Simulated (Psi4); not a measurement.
# PBE0/def2-TZVPPD (core potential) run of SnTe (SMILES [Sn][Te])

Aim: the vertical electron affinity of SnTe at PBE0/def2-TZVPPD (core potential), from 2 runs. 

Program for the calculation: Psi4 1.11.

1 further run of the same task is left out (it didn't finish).

## Step 1: The molecule

SnTe: 2 atoms, total charge 0, spin state singlet. As SMILES, `[Sn][Te]`. The shape is that of a PBE0-D4/def2-TZVP optimisation.

Bond lengths: Sn1–Te2 2.518 Å.

## Step 2: A single-point energy at PBE0/def2-TZVPPD (core potential)

job.json reads:

```json
{
  "schema_name": "qcschema_input",
  "schema_version": 1,
  "molecule": {
    "schema_name": "qcschema_molecule",
    "schema_version": 2,
    "symbols": ["Sn", "Te"],
    "geometry": [0.0, 0.0, 0.01783901, 0.0, 0.0, 4.77596153],
    "molecular_charge": 0,
    "molecular_multiplicity": 1,
    "fix_symmetry": "c1",
    "fix_com": true,
    "fix_orientation": true
  },
  "driver": "energy",
  "model": {
    "method": "pbe0",
    "basis": "def2-TZVPPD"
  },
  "keywords": {
    "puream": true,
    "e_convergence": 1e-09,
    "d_convergence": 1e-08,
    "scf_type": "pk",
    "dft_radial_points": 99,
    "dft_spherical_points": 590,
    "scf_properties": ["LOWDIN_CHARGES", "MULLIKEN_CHARGES", "DIPOLE"]
  }
}
```

On the command line:

```
$ psi4 --qcschema job.json -n 1 --memory 2200MB
```

stdout:

```text
[...]
    !!!  WARNING: ECP capability is in beta. Please check occupations closely.  !!!
[...]
  Running in c1 symmetry.
[...]
  Nuclear repulsion =  110.968138752341346
[...]
  Multiplicity = 1
[...]
  Nalpha       = 23
  Nbeta        = 23
[...]
    Number of basis functions: 115
[...]
   @RKS iter   1:  -481.32441226288120   -1.76138e+00   1.23434e-02 DIIS/ADIIS
[...]
   @RKS iter  14:  -482.40144321253649    2.27374e-13   3.82936e-09 DIIS
[...]
    Orbital Energies [Eh]
    ---------------------
    Doubly Occupied:
       1A     -6.298784     2A     -5.166617     3A     -4.419190
       4A     -4.419032     5A     -4.419032     6A     -3.500651
       7A     -3.500651     8A     -3.492218     9A     -1.596398
      10A     -1.594788    11A     -1.594788    12A     -1.594296
      13A     -1.594296    14A     -1.064101    15A     -1.064101
      16A     -1.058219    17A     -1.057201    18A     -1.057201
      19A     -0.619531    20A     -0.437566    21A     -0.256443
      22A     -0.245703    23A     -0.245703
[...]
  @RKS Final Energy:  -482.40144321253649
   => Energetics <=
    Nuclear Repulsion Energy =            110.9681387523413463
    One-Electron Energy =               -1065.4792525012258011
    Two-Electron Energy =                 501.7412518416110174
    DFT Exchange-Correlation Energy =     -29.6315813052630439
    Empirical Dispersion Energy =           0.0000000000000000
    VV10 Nonlocal Energy =                  0.0000000000000000
    Total Energy =                       -482.4014432125364920
[...]
 Multipole Moments:
 ------------------------------------------------------------------------------------
     Multipole            Electronic (a.u.)      Nuclear  (a.u.)        Total (a.u.)
 ------------------------------------------------------------------------------------
 L = 1.  Multiply by 2.5417464519 to convert [e a0] to [Debye]
 Dipole X            :         -0.0000000            0.0000000           -0.0000000
 Dipole Y            :         -0.0000000            0.0000000           -0.0000000
 Dipole Z            :       -115.9935765          115.0155349           -0.9780415
 Magnitude           :                                                    0.9780415
[...]
  Mulliken Charges: (a.u.)
   Center  Symbol    Alpha    Beta     Spin     Total
       1    SN    10.84686 10.84686  0.00000  0.30628
       2    TE    12.15314 12.15314  0.00000 -0.30628
   Total alpha = 23.00000, Total beta = 23.00000, Total charge =  0.00000
  Lowdin Charges: (a.u.)
   Center  Symbol    Alpha    Beta     Spin     Total
       1    SN    10.93865 10.93865  0.00000  0.12270
       2    TE    12.06135 12.06135  0.00000 -0.12270
  Total alpha = 23.00000, Total beta = 23.00000, Total charge =  0.00000
[...]
```

The result, in JSON:

```text
{
 "driver": "energy",
 "model": {
  "method": "pbe0",
  "basis": "def2-TZVPPD"
 },
 "success": true,
 "return_result": -482.4014432125365,
 "properties": {
  "calcinfo_nbasis": 115,
  "calcinfo_nmo": 115,
  "calcinfo_nalpha": 23,
  "calcinfo_nbeta": 23,
  "calcinfo_natom": 2,
  "nuclear_repulsion_energy": 110.96813875234135,
  "return_energy": -482.4014432125365,
  "scf_one_electron_energy": -1065.4792525012258,
  "scf_two_electron_energy": 501.741251841611,
  "scf_xc_energy": -29.631581305263044,
  "scf_dipole_moment": [-9.728563568779984e-09, -2.45011782181554e-08, -0.9780415203740489],
  "scf_total_energy": -482.4014432125365,
  "scf_iterations": 14
 }
}
```

It took 21 s on 1 thread of AMD EPYC 7R43 (Zen 3), shared host; peak memory 0.69 GiB.

## Step 3: The doublet anion: energy and forces at UPBE0/def2-TZVPPD (core potential)

snte.py reads:

```python
import psi4

psi4.set_memory(2200000000)
psi4.set_num_threads(1)
psi4.core.set_output_file('output.dat', False)

geom = psi4.geometry("""
-1 2
Sn
Te 1 2.51789
symmetry c1
no_reorient
no_com
""")

psi4.set_options({
    'basis': 'def2-TZVPPD',
    'reference': 'uks',
    'puream': True,
    'e_convergence': 1e-09,
    'd_convergence': 1e-08,
    'scf_type': 'pk',
    'dft_radial_points': 99,
    'dft_spherical_points': 590,
    'maxiter': 100,
})

result, w = psi4.gradient('pbe0', return_wfn=True)
print('gradient / Eh bohr^-1')
print(result.np.round(6))
print(f'energy = {w.energy():.10f} Eh')
for k, v in sorted(psi4.core.scalar_variables().items()):
    print(f'{k:45s} {v:18.10f}')
```

On the command line:

```
$ python snte.py
```

output.dat:

```text
[...]
    !!!  WARNING: ECP capability is in beta. Please check occupations closely.  !!!
[...]
  Running in c1 symmetry.
[...]
  Nuclear repulsion =  110.968138891595743
[...]
  Multiplicity = 2
[...]
  Nalpha       = 24
  Nbeta        = 23
[...]
    Number of basis functions: 115
[...]
   @UKS iter   1:  -481.17582698245224   -1.59384e+00   1.32540e-02 DIIS/ADIIS
[...]
   @UKS iter  16:  -482.43903182364869   -4.63274e-11   6.59123e-09 DIIS
[...]
   @S^2 Observed:                7.559698677E-01
[...]
    Orbital Energies [Eh]
    ---------------------
    Alpha Occupied:
       1A     -6.103663     2A     -4.953351     3A     -4.225293
       4A     -4.225008     5A     -4.221762     6A     -3.289355
       7A     -3.283014     8A     -3.281580     9A     -1.403045
      10A     -1.401826    11A     -1.398966    12A     -1.398350
      13A     -1.397759    14A     -0.852006    15A     -0.849244
      16A     -0.848697    17A     -0.845243    18A     -0.842864
      19A     -0.430246    20A     -0.249586    21A     -0.071645
      22A     -0.070433    23A     -0.065063    24A      0.022576
    Alpha Virtual:
      25A      0.076985    26A      0.124529    27A      0.131144
[...]
  @UKS Final Energy:  -482.43903182364869
   => Energetics <=
    Nuclear Repulsion Energy =            110.9681388915957427
    One-Electron Energy =               -1074.7185475919059172
    Two-Electron Energy =                 511.0995473416143682
    DFT Exchange-Correlation Energy =     -29.7881704649529517
    Empirical Dispersion Energy =           0.0000000000000000
    VV10 Nonlocal Energy =                  0.0000000000000000
    Total Energy =                       -482.4390318236486905
[...]
 Multipole Moments:
 ------------------------------------------------------------------------------------
     Multipole            Electronic (a.u.)      Nuclear  (a.u.)        Total (a.u.)
 ------------------------------------------------------------------------------------
 L = 1.  Multiply by 2.5417464519 to convert [e a0] to [Debye]
 Dipole X            :         -0.0000001            0.0000000           -0.0000001
 Dipole Y            :          0.0000019            0.0000000            0.0000019
 Dipole Z            :         -0.5534472            0.3755312           -0.1779160
 Magnitude           :                                                    0.1779160
[...]
  -Total Gradient:
     Atom            X                  Y                   Z
    ------   -----------------  -----------------  -----------------
       1       -0.000000000539    -0.000000017640     0.032009173570
       2        0.000000000539     0.000000017643    -0.032007850660
[...]
```

Standard output:

```text
gradient / Eh bohr^-1
[[-0.       -0.        0.032009]
 [ 0.        0.       -0.032008]]
energy = -482.4390318236 Eh
CURRENT ENERGY                                   -482.4390318236
CURRENT REFERENCE ENERGY                         -482.4390318236
DD SOLVATION ENERGY                                 0.0000000000
DFT FUNCTIONAL TOTAL ENERGY                      -482.4390318236
DFT TOTAL ENERGY                                 -482.4390318236
DFT VV10 ENERGY                                     0.0000000000
DFT XC ENERGY                                     -29.7881704650
GRID ELECTRONS ALPHA                               24.0000002625
GRID ELECTRONS BETA                                23.0000002532
GRID ELECTRONS TOTAL                               47.0000005157
NUCLEAR REPULSION ENERGY                          110.9681388916
ONE-ELECTRON ENERGY                             -1074.7185475919
PCM POLARIZATION ENERGY                             0.0000000000
PE ENERGY                                           0.0000000000
SCF ITERATION ENERGY                             -482.4390318236
SCF ITERATIONS                                     16.0000000000
SCF TOTAL ENERGY                                 -482.4390318236
TWO-ELECTRON ENERGY                               511.0995473416
XC GRID RADIAL POINTS                              99.0000000000
XC GRID SPHERICAL POINTS                          590.0000000000
XC GRID TOTAL POINTS                           112667.0000000000
```

Run time: 63 s. Hardware: 1 thread of AMD EPYC 7R43 (Zen 3), shared host; peak memory 0.69 GiB.

## Step 4: Outcome

At PBE0/def2-TZVPPD (core potential):

| quantity | value |
| --- | --- |
| singlet SnTe: total energy | -482.40144 Eh |
| singlet SnTe: dipole moment | 2.49 D |
| singlet SnTe: HOMO energy | -6.69 eV |
| singlet SnTe: LUMO energy | -2.66 eV |
| singlet SnTe: HOMO–LUMO gap | 4.03 eV |
| doublet anion: total energy | -482.43903 Eh |
| doublet anion: HOMO energy (highest over α and β) | 0.61 eV |
| doublet anion: LUMO energy (lowest over α and β) | 2.09 eV |
| doublet anion: ⟨S²⟩ | 0.756 |
| doublet anion: largest force on an atom | 1.646 eV/Å |
| vertical electron affinity (to the doublet anion) | 1.023 eV |

At fixed nuclei the extra electron is bound by 1.02 eV (24 kcal/mol). The HOMO (doublet anion) lies at positive energy, 0.61 eV; only total energies tell whether the electron is bound.
